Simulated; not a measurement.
# LaTl with one H guest: a guest moving over a lattice plane

Computed with an electronic-structure code (DFT PBE, scalar-relativistic, plane waves, PAW, unless a step's input says otherwise).

### Step 1. The starting structure

Symmetry: Pm-3m, No. 221, cubic system. The conventional cell has a = 3.949 Å, b = 3.949 Å, c = 3.949 Å, α = 90.00°, β = 90.00°, γ = 90.00°. La (site symmetry m-3m) has 8 Tl at 3.42 Å as nearest neighbours. Around Tl (site symmetry m-3m) lie 8 La at 3.42 Å.

As a file:

```cif
data_structure
_symmetry_space_group_name_H-M 'Pm-3m'
_symmetry_Int_Tables_number 221
_cell_length_a 3.9491
_cell_length_b 3.9491
_cell_length_c 3.9491
_cell_angle_alpha 90.000
_cell_angle_beta 90.000
_cell_angle_gamma 90.000
_cell_volume 61.59
loop_
_atom_site_label
_atom_site_type_symbol
_atom_site_symmetry_multiplicity
_atom_site_Wyckoff_symbol
_atom_site_fract_x
_atom_site_fract_y
_atom_site_fract_z
_atom_site_occupancy
La1 La 1 a 0.00000 0.00000 0.00000 1
Tl1 Tl 1 b 0.50000 0.50000 0.50000 1
```

### Step 6. Plan of the scan

Atoms count from 1 in the order of the input.

A guest moved over a lattice plane through the rigid host; the plane is (1 1 1) of the conventional cell, through Tl5.

First coordinate, place of H9 along a1: 12 values from 0.000 to 0.917, periodic. Second coordinate, place of H9 along a2: 12 values from 0.000 to 0.917, periodic.

Nothing else is relaxed (host rigid, guest held in the plane). Points are written as (first, second).

The two vectors of the plane (Å): (-3.994, 3.994, 0.000); (-3.994, 0.000, 3.994).

(The set-up runs are not shown.)

### Step 7. Point (2/12, 4/12) of the map's two axes

Contents of input.yaml:

```yaml
crystal:
  lattice:
    - [-3.9942678317, 3.9942678317, 3.9942678317]
    - [3.9942678317, -3.9942678317, 3.9942678317]
    - [3.9942678317, 3.9942678317, -3.9942678317]
  atoms:
    - { symbol: La, position: [0.5, 0.0, 0.5] }
    - { symbol: La, position: [0.0, 0.5, 0.5] }
    - { symbol: La, position: [0.0, 0.0, 0.0] }
    - { symbol: La, position: [0.5, 0.5, 0.0] }
    - { symbol: Tl, position: [0.5, 0.5, 0.5] }
    - { symbol: Tl, position: [0.0, 0.0, 0.5] }
    - { symbol: Tl, position: [0.0, 0.5, 0.0] }
    - { symbol: Tl, position: [0.5, 0.0, 0.0] }
    - { symbol: H, position: [0.75, 0.4166666667, 0.3333333333] }
basis:
  ecutwfc: 420
kpoints:
  mp_grid: { grid: [6, 6, 6] }
hamiltonian:
  xc: pbe
scf:
  occupations: { method: gaussian, width: 0.15 }
output:
  forces: true
  stress: true
  eigenvalues: true
  write_density: true
  write_potential: true
  elf: true
  volumetric_format: npy
```

Started as:

```bash
dft run input.yaml --threads 4 --pin off --max-ram 10240MiB --backend cpu --events-out ev --progress --plain --runs-dir out
```

Q: Estimate wall time and peak memory on 4 threads of Intel Xeon at 2.70GHz, shared host.

About 48 s, with a peak of 1.1 GiB.
